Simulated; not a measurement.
# TiC3N3: from a guess to a relaxed structure, part 2 of 3

Aim: relax a trial structure of TiC3N3 and see where it ends.

DFT PBE, scalar-relativistic, plane waves, PAW.

**3. A loose first relaxation**

File input.yaml:

```yaml
crystal:
  lattice:
    - [0.0, 5.138, 5.138]
    - [5.138, 0.0, 5.138]
    - [5.138, 5.138, 0.0]
  atoms:
    - { symbol: Ti, position: [0.0, 0.0, 0.0], spin: -1.0 }
    - { symbol: Ti, position: [0.5, 0.5, 0.5], spin: -1.0 }
    - { symbol: C, position: [0.81140522, 0.18859478, 0.18859478] }
    - { symbol: C, position: [0.18859478, 0.81140522, 0.18859478] }
    - { symbol: C, position: [0.18859478, 0.18859478, 0.81140522] }
    - { symbol: C, position: [0.18859478, 0.81140522, 0.81140522] }
    - { symbol: C, position: [0.81140522, 0.18859478, 0.81140522] }
    - { symbol: C, position: [0.81140522, 0.81140522, 0.18859478] }
    - { symbol: "N", position: [0.69754768, 0.30245232, 0.30245232] }
    - { symbol: "N", position: [0.30245232, 0.69754768, 0.30245232] }
    - { symbol: "N", position: [0.30245232, 0.30245232, 0.69754768] }
    - { symbol: "N", position: [0.30245232, 0.69754768, 0.69754768] }
    - { symbol: "N", position: [0.69754768, 0.30245232, 0.69754768] }
    - { symbol: "N", position: [0.69754768, 0.69754768, 0.30245232] }
basis:
  ecutwfc: 420
kpoints:
  mp_grid: { grid: [4, 4, 4] }
hamiltonian:
  xc: pbe
scf:
  occupations: { method: gaussian, width: 0.1 }
  lower_state_search: "off"
output:
  forces: true
  stress: true
  eigenvalues: true
  populations: true
magnetization:
  spin_polarized: true
relax:
  adjacent_minimum: "off"
  f_tol: 0.04
  max_steps: 70
  cell: { stress_tol: 0.4 }
```

The run is started by

```bash
> dft run input.yaml --threads 1 --pin off --max-ram 2560MiB --backend cpu --events-out ev --progress --plain --runs-dir out
```

What it wrote:

```text
Warning: RAYON_NUM_THREADS=1 ignored (pool sized by the plan → 1); use --threads N
Engine: dft, x86_64-unknown-linux-gnu
Pseudopotentials: kind: paw
Pseudopotential: Ti, paw, valence charge 12, recommended cutoff 420 eV (normal), Ti.paw
Pseudopotential: C, paw, valence charge 4, recommended cutoff 420 eV (normal), C.paw
Pseudopotential: N, paw, valence charge 5, recommended cutoff 420 eV (normal), N.paw
Functional definition: PBE
  parameter kappa = 0.804
  parameter beta = 0.06672455060314922
  exchange = pbe_x(kappa = kappa, mu = beta*pi^2/3)
  correlation = pbe_c(beta = beta)
Crystal: 14 atoms, lattice volume = 271.277 Å³
Basis set: ecut = 420 eV, 5209 PW (Γ), exchange–correlation on 100×100×100 points (8 copies of the dense FFT grid, shifted against one another)
Bands: 54, of which v1, the nominal top of the filled ones, is band 39 counted from 1 (38 counted from 0)
Symmetry: 48 space group operations
Space group: Fm-3m (ITA 225), of the structure as read, at distance tolerance 6.5e-5 Å
Magnetic group: BNS 225.116 (UNI 1618), of the structure as read, at distance tolerance 6.5e-5 Å
k-points: 8 of 64
Non-local potential: Ti, projectors of the file, l = 0: 3, l = 1: 2, l = 2: 3, l = 3: 1
Non-local potential: C, projectors of the file, l = 0: 2, l = 1: 2, l = 2: 1
Non-local potential: N, projectors of the file, l = 0: 2, l = 1: 2, l = 2: 1
PAW form: soft (Blöchl's): semilocal exchange-correlation on the pseudo side does not see the compensation charge
PAW one-centre angular grid: Ti, 590 points (default); XC on 64 Gauss nodes
PAW one-centre angular grid: C, 110 points (default); XC on 64 Gauss nodes
PAW one-centre angular grid: N, 110 points (default); XC on 64 Gauss nodes
Initial density: superposition of atomic densities (chi_scale 0.1, normalization cell, long waves kept (reshape's long-wave potential 0.09 eV rms))
Starting moments: Σ|m| = 2 μB on 2 of 14 sites
Initial wavefunctions: pseudopotential atomic-orbital guess
Functional: x = pbe(κ = 0.804, μ = 0.2195149727645171), c = pbe(β = 0.06672455060314922)
SCF iter   1: F=—  HF=-8818.572067 eV  |F-HF|=—  |Δ(HF+E_count)|=         —  Δρ=6.16e-2 (↑5.77e-2 ↓6.16e-2)  dr2=6.24e1  dr2_m=6.23e-1  M=-1.637 μB ∫|m|=1.787 μB  β_m=0.30  ethr=3.10e-3  ⟨swp⟩=5.8  Hψ=3367  notcnv=0  defer=30
preconditioner: auto → none  [metal: Δε(μ)=0.020 eV  Ē_g=10.820 eV  σ=0.100 eV  W_gap=0.11  n_scr=58 (ndim 8)  ℏωp=17.8 eV  f_vac=0.262  D(μ)=5.85/eV (n_scr^D=26)  sad-step TF]
SCF iter   2: F=—  HF=-8811.578118 eV  |F-HF|=—  |Δ(HF+E_count)|=    6.99e0  Δρ=3.75e-2 (↑3.75e-2 ↓3.51e-2)  dr2=1.41e1  dr2_m=3.46e-1  M=-1.197 μB ∫|m|=1.239 μB  β_m=0.30  ethr=3.10e-3  ⟨swp⟩=2.9  Hψ=1788  notcnv=0  defer=128
SCF iter   3: F=—  HF=-8808.136483 eV  |F-HF|=—  |Δ(HF+E_count)|=    3.44e0  Δρ=2.63e-2 (↑2.15e-2 ↓2.63e-2)  dr2=1.16e1  dr2_m=2.27e-1  M=-1.347 μB ∫|m|=1.417 μB  β_m=0.30  ethr=3.10e-3  ⟨swp⟩=3.1  Hψ=1826  notcnv=0  defer=137
SCF iter   4: F=—  HF=-8806.259102 eV  |F-HF|=—  |Δ(HF+E_count)|=    1.88e0  Δρ=1.32e-2 (↑1.32e-2 ↓1.19e-2)  dr2=1.11e0  dr2_m=2.19e-1  M=-0.827 μB ∫|m|=0.871 μB  β_m=0.30  ethr=3.10e-3  ⟨swp⟩=3.1  Hψ=1827  notcnv=0  defer=131
SCF iter   5: F=—  HF=-8806.162041 eV  |F-HF|=—  |Δ(HF+E_count)|=   9.71e-2  Δρ=1.06e-2 (↑7.32e-3 ↓1.06e-2)  dr2=1.57e-1  dr2_m=1.61e-1  M=-0.637 μB ∫|m|=0.687 μB  β_m=0.30  ethr=1.43e-3  ⟨swp⟩=2.6  Hψ=1338  notcnv=0  defer=124
SCF iter   6: F=—  HF=-8806.207611 eV  |F-HF|=—  |Δ(HF+E_count)|=   4.56e-2  Δρ=8.10e-3 (↑6.23e-3 ↓8.10e-3)  dr2=1.36e-1  dr2_m=1.17e-1  M=-0.462 μB ∫|m|=0.512 μB  β_m=0.30  ethr=2.02e-4  ⟨swp⟩=2.0  Hψ=1447  notcnv=0  defer=124
SCF iter   7: F=—  HF=-8806.219523 eV  |F-HF|=—  |Δ(HF+E_count)|=   1.19e-2  Δρ=6.24e-3 (↑5.18e-3 ↓6.24e-3)  dr2=1.40e-2  dr2_m=7.95e-2  M=-0.335 μB ∫|m|=0.389 μB  β_m=0.30  ethr=1.74e-4  ⟨swp⟩=2.0  Hψ=937  notcnv=0  defer=124
SCF iter   8: F=—  HF=-8806.235642 eV  |F-HF|=—  |Δ(HF+E_count)|=   1.61e-2  Δρ=4.84e-3 (↑4.84e-3 ↓4.46e-3)  dr2=1.02e-2  dr2_m=5.23e-2  M=-0.246 μB ∫|m|=0.305 μB  β_m=0.30  ethr=1.79e-5  ⟨swp⟩=2.0  Hψ=1427  notcnv=0  defer=124
SCF iter   9: F=—  HF=-8806.244746 eV  |F-HF|=—  |Δ(HF+E_count)|=   9.10e-3  Δρ=3.84e-3 (↑3.84e-3 ↓3.59e-3)  dr2=4.37e-4  dr2_m=3.42e-2  M=-0.183 μB ∫|m|=0.237 μB  β_m=0.30  ethr=1.31e-5  ⟨swp⟩=2.0  Hψ=1043  notcnv=0  defer=124
SCF iter  10: F=—  HF=-8806.251861 eV  |F-HF|=—  |Δ(HF+E_count)|=   7.11e-3  Δρ=2.98e-3 (↑2.88e-3 ↓2.98e-3)  dr2=7.22e-5  dr2_m=2.13e-2  M=-0.147 μB ∫|m|=0.192 μB  β_m=0.30  ethr=5.60e-7  ⟨swp⟩=2.4  Hψ=1380  notcnv=0  defer=124
Mixer restart at iter 10: flushing history
spin-set hold released at iteration 10 (site moments contracting): the magnetisation degrees of freedom join the quasi-Newton model from the next iteration; the mixer history was flushed
SCF iter  11: F=—  HF=-8806.256300 eV  |F-HF|=—  |Δ(HF+E_count)|=   4.44e-3  Δρ=2.28e-3 (↑2.28e-3 ↓2.27e-3)  dr2=4.33e-5  dr2_m=1.29e-2  M=-0.124 μB ∫|m|=0.161 μB  β_m=0.64  ethr=9.25e-8  ⟨swp⟩=2.6  Hψ=1591  notcnv=0  defer=124
SCF iter  12: F=—  HF=-8806.267856 eV  |F-HF|=—  |Δ(HF+E_count)|=   1.16e-2  Δρ=1.29e-3 (↑9.92e-4 ↓1.29e-3)  dr2=3.35e-2  dr2_m=1.90e-4  M=-0.028 μB ∫|m|=0.036 μB  β_m=0.40  ethr=5.55e-8  ⟨swp⟩=4.0  Hψ=2303  notcnv=0  defer=124
SCF iter  13: F=—  HF=-8806.264274 eV  |F-HF|=—  |Δ(HF+E_count)|=   3.58e-3  Δρ=2.36e-4 (↑2.27e-4 ↓2.36e-4)  dr2=6.00e-4  dr2_m=8.55e-5  M=-0.022 μB ∫|m|=0.030 μB  β_m=0.32  ethr=5.55e-8  ⟨swp⟩=3.5  Hψ=2202  notcnv=0  defer=126
SCF iter  14: F=—  HF=-8806.264272 eV  |F-HF|=—  |Δ(HF+E_count)|=   1.48e-6  Δρ=1.41e-4 (↑1.40e-4 ↓1.41e-4)  dr2=7.24e-6  dr2_m=4.81e-5  M=-0.017 μB ∫|m|=0.023 μB  β_m=0.51  ethr=5.55e-8  ⟨swp⟩=2.9  Hψ=1538  notcnv=0  defer=126
SCF iter  15: F=—  HF=-8806.264221 eV  |F-HF|=—  |Δ(HF+E_count)|=   5.10e-5  Δρ=8.46e-5 (↑8.46e-5 ↓8.11e-5)  dr2=2.55e-6  dr2_m=1.68e-5  M=-0.010 μB ∫|m|=0.013 μB  β_m=0.76  ethr=9.28e-9  ⟨swp⟩=2.4  Hψ=1451  notcnv=0  defer=126
SCF iter  16: F=—  HF=-8806.264269 eV  |F-HF|=—  |Δ(HF+E_count)|=   4.81e-5  Δρ=5.34e-5 (↑5.34e-5 ↓5.26e-5)  dr2=3.50e-5  dr2_m=3.29e-7  M=-0.001 μB ∫|m|=0.001 μB  β_m=0.52  ethr=3.27e-9  ⟨swp⟩=3.0  Hψ=1789  notcnv=0  defer=126
SCF iter  17: F=—  HF=-8806.264262 eV  |F-HF|=—  |Δ(HF+E_count)|=   7.04e-6  Δρ=7.85e-6 (↑7.85e-6 ↓7.46e-6)  dr2=2.56e-8  dr2_m=1.38e-7  M=0.000 μB ∫|m|=0.000 μB  β_m=0.66  ethr=3.27e-9  ⟨swp⟩=3.1  Hψ=1634  notcnv=0  defer=126
iter 18 did not close the SCF: its close was put off for a magnetic moment that had not settled (scf_convergence_deferred on its scf_iter line)
SCF iter  18: F=-8806.264262 eV  HF=-8806.264262 eV  |F-HF|=1.28e-8  |Δ(HF+E_count)|=   1.19e-7  Δρ=2.96e-6 (↑2.53e-6 ↓2.96e-6)  dr2=3.26e-9  dr2_m=1.82e-8  M=0.000 μB ∫|m|=0.000 μB  β_m=0.79  ethr=3.29e-11  ⟨swp⟩=13.1  Hψ=4327  notcnv=0
iter 19 did not close the SCF: its close was put off for a magnetic moment that had not settled (scf_convergence_deferred on its scf_iter line)
SCF iter  19: F=-8806.264262 eV  HF=-8806.264262 eV  |F-HF|=5.31e-10  |Δ(HF+E_count)|=   2.02e-8  Δρ=5.03e-7 (↑5.03e-7 ↓4.98e-7)  dr2=2.43e-10  dr2_m=5.54e-10  M=0.000 μB ∫|m|=0.000 μB  β_m=0.87  ethr=4.19e-12  ⟨swp⟩=1.6  Hψ=2345  notcnv=0
SCF iter  20: F=-8806.264262 eV  HF=-8806.264262 eV  |F-HF|=7.28e-12  |Δ(HF+E_count)|=  9.82e-10  Δρ=1.91e-7 (↑1.91e-7 ↓1.61e-7)  dr2=8.38e-11  dr2_m=5.83e-11  M=0.000 μB ∫|m|=0.000 μB  ethr=1.00e-12  ⟨swp⟩=1.0  Hψ=2288  notcnv=0
WARN: the starting moments were not kept: the SCF closed with an absolute magnetisation of 2.5e-5 μB, where they sum to 2 μB in size (2 sites). That is at most 0.1 of that sum. Measured as dr2_m measures the in/out step, that magnetisation stands 4.2e-11 eV from none, at or under the dr2_threshold of 1.0e-7 eV: it is no larger than a step whose dr2_m would equal this threshold. The system may hold no moment; this SCF shows only that its start led to no more than that. To try another start: raise the starting moments (crystal.atoms[].spin, magnetization.per_species, magnetization.initial_magnetization, or on a non-collinear deck that types none of these the spinor_matrix: blocks that start its atoms; where the total moment is fixed, keep their sum and leave initial_magnetization as it is; typed ones take the place of any that the run laid by itself, positive ones on a crystal's lanthanoids without a Hubbard term where scf.initial_density.shell_occupations: [] is typed) or, if the notice of its spin-set hold's release reads "site moments contracting" or "site moments show no strong build", lengthen the hold (scf.mixing.spin_hold: { on: { confirm: 4 } }). Each may lead to a state that holds a moment. A second SCF, from the converged charge density, with the starting moments and any scf.initial_density.shell_occupations laid on it anew, would have followed, and was not run: the deck does not ask for one (magnetization.retry_lost_moments is false, the default). To let it run, set magnetization.retry_lost_moments: true and run the deck again, where that key's refused combinations let it; where memory then withholds it, that run's warning says so.
SCF 1 converged in 20 iterations: F = -8806.264262 eV  dr2 = 8.38e-11
relax step   1: F+E_penalty+E_count = -8806.26426235 eV  Δ(F+E_penalty+E_count) = +0.000e0 eV  max|allowed force component| = 2.628e0 eV/Å  Δτ_max = 0.0000 Å  P = +10.596 GPa  Ω = 271.277 Å³  (20 SCF iters, dr2 threshold 1.00e-7 eV, accepted)
[... from here on, the SCF cycles and remarks between the steps are left out ...]
relax step   2: F+E_penalty+E_count = -8808.04177281 eV  Δ(F+E_penalty+E_count) = -1.778e0 eV  max|allowed force component| = 1.145e0 eV/Å  Δτ_max = 0.0758 Å  P = +2.319 GPa  Ω = 295.625 Å³  energy of the carried Pulay correction = -4.627e-2 eV  (12 SCF iters, dr2 threshold 1.40e-6 eV, accepted)
relax step   3: F+E_penalty+E_count = -8808.20690836 eV  Δ(F+E_penalty+E_count) = -1.651e-1 eV  max|allowed force component| = 2.738e-1 eV/Å  Δτ_max = 0.0230 Å  P = +0.007 GPa  Ω = 308.529 Å³  energy of the carried Pulay correction = -6.923e-2 eV  (12 SCF iters, dr2 threshold 1.40e-6 eV, accepted)
relax step   4: F+E_penalty+E_count = -8808.22921230 eV  Δ(F+E_penalty+E_count) = -2.230e-2 eV  max|allowed force component| = 6.718e-2 eV/Å  Δτ_max = 0.0158 Å  P = +0.126 GPa  Ω = 308.738 Å³  energy of the carried Pulay correction = -6.959e-2 eV  (8 SCF iters, dr2 threshold 1.40e-6 eV, accepted)
relax step   5: F+E_penalty+E_count = -8808.22796007 eV  Δ(F+E_penalty+E_count) = +1.252e-3 eV  max|allowed force component| = 1.169e-1 eV/Å  Δτ_max = 0.0021 Å  P = -0.167 GPa  Ω = 309.413 Å³  energy of the carried Pulay correction = -7.076e-2 eV  (11 SCF iters, dr2 threshold 2.82e-7 eV, rejected (line search))
relax step   6: F+E_penalty+E_count = -8808.22897344 eV  Δ(F+E_penalty+E_count) = +2.389e-4 eV  max|allowed force component| = 3.319e-3 eV/Å  Δτ_max = 0.0013 Å  P = +0.016 GPa  Ω = 309.067 Å³  energy of the carried Pulay correction = -7.016e-2 eV  (11 SCF iters, accepted)
relax step   7: F+E_penalty+E_count = -8808.36169633 eV  Δ(F+E_penalty+E_count) = -1.327e-1 eV  max|allowed force component| = 9.995e-3 eV/Å  Δτ_max = 0.0000 Å  P = +0.593 GPa  Ω = 309.067 Å³  stress off target by 5.93e-1 GPa  SCF on the basis re-selected at this cell (its energy is not comparable with the rows above)  (7 SCF iters)
relax step   8: F+E_penalty+E_count = -8808.36253603 eV  Δ(F+E_penalty+E_count) = -8.397e-4 eV  max|allowed force component| = 3.247e-3 eV/Å  Δτ_max = 0.0025 Å  P = +0.066 GPa  Ω = 311.954 Å³  energy of the carried Pulay correction = -5.139e-3 eV  (11 SCF iters, dr2 threshold 8.78e-7 eV, accepted)
relax step   9: F+E_penalty+E_count = -8808.36742489 eV  Δ(F+E_penalty+E_count) = -4.889e-3 eV  max|allowed force component| = 3.563e-3 eV/Å  Δτ_max = 0.0000 Å  P = +0.073 GPa  Ω = 311.954 Å³  stress off target by 7.27e-2 GPa  SCF on the basis re-selected at this cell (its energy is not comparable with the rows above)  (5 SCF iters)
basis re-selected at this cell: Δ(F+E_penalty+E_count) = -4.889e-3 eV, ΔP = +0.007 GPa vs the last step (what re-selecting the basis moved, of the pressure what is left beyond the Pulay correction that the steps carried, after the strain that the cell walked since its last selection, with what the two solves' SCF thresholds leave and, on support functions, any second-order correction that the steps lacked; it is no measure of the basis error at this ecutwfc). This SCF's stress stands 7.27e-2 GPa from its target on what of the cell is left free (relax.cell.stress_tol is 4.00e-1 GPa) and its largest allowed force component is 3.56e-3 eV/Å (relax.f_tol is 4.00e-2 eV/Å): within both
SCF converged after 5 iterations
Magnetization: 0.0000 μB (39.0000 up, 39.0000 down)
Absolute magnetization: 0.0000 μB (∫|ρ↑−ρ↓|, with the PAW one-centre terms)
Spin contamination: 0.0000 ħ² per cell (⟨S²⟩ above its minimum at these occupations)
Per-site moments (μB) at R_I (Å): [(1.0651663286755703e-5, 0.8886926391549429), (6.842256054398267e-7, 0.8472766842130771), (-1.7259990610161947e-7, 0.4844963603429331), (-1.7259990612537176e-7, 0.4844963603429331), (-1.725999061249263e-7, 0.4844963603429331), (-1.7259990612247903e-7, 0.4844963603429329), (-1.7259990610787544e-7, 0.4844963603429329), (-1.7259990612985065e-7, 0.4844963603429329), (3.4332939130359493e-7, 0.4844963603429331), (3.433293912900078e-7, 0.4844963603429331), (3.4332939129915007e-7, 0.4844963603429331), (3.4332939128741517e-7, 0.4844963603429329), (3.433293913040962e-7, 0.4844963603429329), (3.4332939128915667e-7, 0.4844963603429329)]
Free energy (F): -8808.367425 eV
Harris-Foulkes:  -8808.367425 eV  (|F-HF|=4.09e-9)
Internal energy: -8808.343879 eV  (E = F + TS)
E sigma→0 (E₀):  -8808.355652 eV
Entropy (-TS):   -0.023546 eV (-1.682 meV/atom)
Fermi energy:    0.370140 eV
--- Per-component energies (eV) ---
  E_band       = -1061.050201
  E_kinetic    = 1819.810971
  E_local      = -8177.097471  (includes V_loc(G=0)·N_el)
  E_nonlocal   = 461.803444
  E_hartree    = 3176.813275
  E_xc         = -823.582620
  E_vxc        = -1030.477226  (∫ρ·V_xc dr)
  E_paw        = -3449.613342  (= ΣΔE_a)
  E_vpaw       = -488.718485  (= ΣTr[D̂ρ^β])
  E_aug_tail   = 0.000880  (compensation charges beyond the density's cutoff)
  E_ewald      = -1816.479018
  E_smearing   = -0.023546  (= −TS)
  E_closure    = -0.000000  (closes the sum)
  Σ components = -8808.367425   (vs F -8808.367425, Δ=0.00e0)
--- Forces (eV/Å), atoms counted from 1 ---
  atom   1  Ti    -0.00000000     0.00000000    -0.00000000
  atom   2  Ti     0.00000000    -0.00000000    -0.00000000
  atom   3  C     -0.00046220    -0.00000000    -0.00000000
  atom   4  C     -0.00000000    -0.00046220    -0.00000000
  atom   5  C     -0.00000000    -0.00000000    -0.00046220
  atom   6  C      0.00046220     0.00000000     0.00000000
  atom   7  C      0.00000000     0.00046220     0.00000000
  atom   8  C      0.00000000     0.00000000     0.00046220
  atom   9  N     -0.00356258    -0.00000000     0.00000000
  atom  10  N      0.00000000    -0.00356258     0.00000000
  atom  11  N      0.00000000     0.00000000    -0.00356258
  atom  12  N      0.00356258    -0.00000000    -0.00000000
  atom  13  N      0.00000000     0.00356258    -0.00000000
  atom  14  N     -0.00000000    -0.00000000     0.00356258
  max |Σ_I F_I| component: 2.20e-17 eV/Å
--- Stress (GPa, compression-positive) ---
        0.072726      -0.000000      -0.000000
       -0.000000       0.072726       0.000000
       -0.000000       0.000000       0.072726
  P = ⅓ Tr σ = 0.0727 GPa (0.727 kbar)
--- Band table (eV; the first three rows and the last of 16) ---
  k-point 0 ↑: bands = ["-57.6226", "-56.9616", "-33.8496", "-33.8496", "-33.8496", "-33.1938", "-33.1938", "-33.1938", "-17.6940", "-17.4731", "-17.4731", "-17.4731", "-17.4580", "-17.4580", "-8.2927", "-7.0282", "-7.0282", "-6.5463", "-6.5463", "-6.5463", "-5.6447", "-4.5601", "-4.5601", "-4.5601", "-4.2056", "-4.2056", "-3.6227", "-3.6227", "-3.6227", "-3.4189", "-3.4189", "-3.4189", "-3.2693", "-3.2693", "-3.2693", "-2.9558", "-2.9558", "-2.9558", "-0.0749", "-0.0749", "-0.0749", "1.9166", "1.9166", "1.9166", "3.8897", "3.8897", "4.2390", "4.2390", "4.2390", "5.0158", "5.0158", "5.0158", "5.0448", "5.0448"]
[... 3 lines left out ...]
--- Relaxed structure (7 steps of the walk, 6 accepted, 2 SCFs on fresh bases) ---
  F+E_penalty+E_count = -8808.36742489 eV   max|allowed force component| = 3.563e-3 eV/Å   (the final SCF, on the basis selected at the relaxed cell)
  cell:  # Å, volume = 311.9538 Å³
    - [-4.904296441058718e-34, 5.382947112026556, 5.382947112026556]
    - [5.382947112026556, -2.2292244049951084e-34, 5.382947112026556]
    - [5.382947112026556, 5.382947112026556, 1.082766556990313e-34]
  atoms:
    - { symbol: Ti, position: [2.2910350083106085e-19, -1.3263886890219248e-19, -3.6174236973326174e-20] }
    - { symbol: Ti, position: [0.5, 0.5, 0.5] }
    - { symbol: C, position: [0.799885977595989, 0.200114022404011, 0.200114022404011] }
    - { symbol: C, position: [0.200114022404011, 0.799885977595989, 0.200114022404011] }
    - { symbol: C, position: [0.20011402240401102, 0.20011402240401102, 0.799885977595989] }
    - { symbol: C, position: [0.20011402240401133, 0.7998859775959887, 0.7998859775959888] }
    - { symbol: C, position: [0.7998859775959887, 0.20011402240401133, 0.7998859775959888] }
    - { symbol: C, position: [0.7998859775959887, 0.7998859775959887, 0.20011402240401133] }
    - { symbol: N, position: [0.6907880609073558, 0.30921193909264416, 0.3092119390926442] }
    - { symbol: N, position: [0.30921193909264416, 0.6907880609073558, 0.3092119390926442] }
    - { symbol: N, position: [0.30921193909264416, 0.30921193909264416, 0.6907880609073558] }
    - { symbol: N, position: [0.30921193909264444, 0.6907880609073556, 0.6907880609073556] }
    - { symbol: N, position: [0.6907880609073556, 0.30921193909264444, 0.6907880609073556] }
    - { symbol: N, position: [0.6907880609073556, 0.6907880609073556, 0.30921193909264444] }
--- Löwdin populations: 14 sites ---
  site symbol       q [e]    m [muB]
     0     Ti     10.9294     0.0000
     1     Ti     10.7832     0.0000
     2      C      4.0555    -0.0000
     3      C      4.0555    -0.0000
     4      C      4.0555    -0.0000
     5      C      4.0555    -0.0000
     6      C      4.0555    -0.0000
     7      C      4.0555    -0.0000
     8      N      5.2070     0.0000
     9      N      5.2070     0.0000
    10      N      5.2070     0.0000
    11      N      5.2070     0.0000
    12      N      5.2070     0.0000
    13      N      5.2070     0.0000
  spilling = 0.009133 (of n_electrons = 78.000000)
```

Run time: 7.6 min. Hardware: 1 thread of Intel Xeon at 2.50GHz (Skylake/Cascade Lake), shared host; peak memory 0.78 GiB.

Relaxation path:

| step | E - E(step 1) (eV/cell) | largest force component (eV/Å) | pressure (GPa) | volume (Å³) |
| --- | --- | --- | --- | --- |
| 1 | 0.0000 | 2.6277 | 10.60 | 271.28 |
| 2 | -1.7775 | 1.1448 | 2.32 | 295.63 |
| 3 | -1.9426 | 0.2738 | 0.01 | 308.53 |
| 4 | -1.9649 | 0.0672 | 0.13 | 308.74 |
| 5 | -1.9637 | 0.1169 | -0.17 | 309.41 |
| 6 | -1.9647 | 0.0033 | 0.02 | 309.07 |
| 7 | -2.0974 | 0.0100 | 0.59 | 309.07 |
| 8 | -2.0983 | 0.0032 | 0.07 | 311.95 |
| 9 | -2.1032 | 0.0036 | 0.07 | 311.95 |

Step 1 is the start. Steps 7, 9 each repeat the geometry before them on a plane-wave basis chosen anew, so the energy can jump there without any move. Step 5 was tried and not accepted.

|  | before | after | change |
| --- | --- | --- | --- |
| a (Å) | 7.266 | 7.613 | +4.8 % |
| b (Å) | 7.266 | 7.613 | +4.8 % |
| c (Å) | 7.266 | 7.613 | +4.8 % |
| volume (Å³/atom) | 19.38 | 22.28 | +15.0 % |
| shortest distance (Å) | 1.170 | 1.175 | +0.4 % |
| space group (0.01 Å) | Fm-3m | Fm-3m | same |

Forces and stress were held to the start's 48 operations: a distortion of lower symmetry was not tested.

Site by site:

| atom | Löwdin electrons |
| --- | --- |
| Ti1 | 10.93 |
| Ti2 | 10.78 |
| C3 | 4.06 |
| C4 | 4.06 |
| C5 | 4.06 |
| C6 | 4.06 |
| C7 | 4.06 |
| C8 | 4.06 |
| N9 | 5.21 |
| N10 | 5.21 |
| N11 | 5.21 |
| N12 | 5.21 |
| N13 | 5.21 |
| N14 | 5.21 |

The Löwdin counts miss 0.71 of the 78 electrons, which the atomic orbitals do not span, so they are no charges.

(Continued in part 3 of 3.)
